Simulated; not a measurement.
**C2H7AlO: vertical energies of changing the electron count**

What does it cost to change the electron count of C2H7AlO? A script is to give vertical energies of changing the electron count; the system is C2H7AlO. SMILES: C[CH2][AlH][OH].

All numbers are computed with an electronic-structure code, driven from Python. Level of theory: PBE/aug-cc-pVDZ.

## Step 1: The structure

Bond lengths: C1–C2 1.458 Å, C2–Al3 1.990 Å, Al3–O4 1.781 Å, C1–H5 1.138 Å, C1–H6 1.161 Å, C1–H7 1.136 Å, C2–H8 1.072 Å, C2–H9 1.152 Å, Al3–H10 1.634 Å, O4–H11 1.020 Å. Angles (14 of 16 angles, heavy atoms first): C1–C2–Al3 109.8°, C2–Al3–O4 123.6°, C1–C2–H8 111.6°, C1–C2–H9 109.9°, Al3–C2–H8 108.2°, Al3–C2–H9 110.4°, C2–C1–H5 113.6°, C2–C1–H6 111.6°, C2–C1–H7 113.0°, C2–Al3–H10 118.4°, O4–Al3–H10 118.0°, Al3–O4–H11 105.2°, H8–C2–H9 106.9°, H5–C1–H6 105.6°.

No structure file is read: the coordinates are typed or built in the script.

## Step 2: The script

File c2h7alo.py:

```python
import dft
from ase import Atoms


def total_energy(molecule, charge=0, unpaired=0):
    calc = molecule.calculation().basis(gaussian="aug-cc-pVDZ").functional("pbe").scf(lower_state_search="off")
    if charge:
        calc = calc.charge(charge)
    if unpaired:
        calc = calc.spin("collinear", total=unpaired)
    return calc.run().report["free_energy_ev"]


def main() -> None:
    atoms = Atoms(["C", "C", "Al", "O", "H", "H", "H", "H", "H", "H", "H"], positions=[
        (-0.9266, 1.1268, 0.0983),
        (-0.0402, 0.237, 0.8393),
        (1.1099, -0.777, -0.4287),
        (0.4716, -1.8675, -1.6834),
        (-1.6289, 0.5825, -0.6132),
        (-1.614, 1.7354, 0.8095),
        (-0.3661, 1.9137, -0.4994),
        (-0.5917, -0.4683, 1.4286),
        (0.6079, 0.8485, 1.5698),
        (2.7317, -0.6318, -0.292),
        (0.3117, -2.7563, -1.2083),
    ])
    geometry = dft.Crystal.molecule_from_ase(atoms)

    parent = total_energy(geometry, 0, 0)
    cation = total_energy(geometry, 1, 1)
    print(f"E(N)   = {parent:.5f} eV")
    print(f"E(N-1) = {cation:.5f} eV  (1 unpaired)")
    print(f"vertical ionisation energy {cation - parent:.3f} eV")


if __name__ == "__main__":
    main()
```

## Step 3: The calls as engine input

The engine receives this input (first run):

```yaml
crystal:
  periodic: [false, false, false]
  atoms:
    - { symbol: C, position_ang: [-0.9266, 1.1268, 0.0983] }
    - { symbol: C, position_ang: [-0.0402, 0.237, 0.8393] }
    - { symbol: Al, position_ang: [1.1099, -0.777, -0.4287] }
    - { symbol: O, position_ang: [0.4716, -1.8675, -1.6834] }
    - { symbol: H, position_ang: [-1.6289, 0.5825, -0.6132] }
    - { symbol: H, position_ang: [-1.614, 1.7354, 0.8095] }
    - { symbol: H, position_ang: [-0.3661, 1.9137, -0.4994] }
    - { symbol: H, position_ang: [-0.5917, -0.4683, 1.4286] }
    - { symbol: H, position_ang: [0.6079, 0.8485, 1.5698] }
    - { symbol: H, position_ang: [2.7317, -0.6318, -0.292] }
    - { symbol: H, position_ang: [0.3117, -2.7563, -1.2083] }
basis:
  gaussian:
    orbitals: aug-cc-pVDZ
hamiltonian:
  xc: pbe
scf:
  lower_state_search: "off"
```

## Step 4: Running it

The run is started by

```
$ python c2h7alo.py
```

Standard output:

```text
E(N)   = -10824.15488 eV
E(N-1) = -10815.26954 eV  (1 unpaired)
vertical ionisation energy 8.885 eV
```

It took 7.7 s on 1 thread of Arm Neoverse V2, shared host; peak memory 0.28 GiB.

## Step 5: Inputs of later runs

The engine's inputs for the other runs:

Run 2, against run 1:

```diff
@@ -19,0 +20,4 @@
+magnetization:
+  spin_polarized: true
+  initial_magnetization: 1.0
+total_charge: 1.0
```

## Step 6: The engine's runs

The 2 runs, in the order started:

```tsv
run	system	unpaired or total moment	energy (eV)	<S²>	SCF cycles	CPU time (s)
1	C2H7AlO	not set	-10824.1549	0.00	20	2.5
2	C2H7AlO, charge +1	1	-10815.2695	0.75	26	4.8
```

Totals carry meaning only in balanced differences at one level of theory.

## Step 7: Outcome

| quantity | value |
| --- | --- |
| vertical ionisation energy | 8.885 eV |
| runs compared | 2 |

**Reading.** The ionisation energy is a difference of two total energies at the neutral geometry. At this unrelaxed geometry removing an electron costs 8.89 eV. The geometry is a force-field or estimated start, not a minimum of this method, and the basis set is short of its limit. All parts are taken at fixed geometry, without zero-point energy. At an unrelaxed start these energies can be a whole eV from those at the minimum, and a small affinity can change sign.
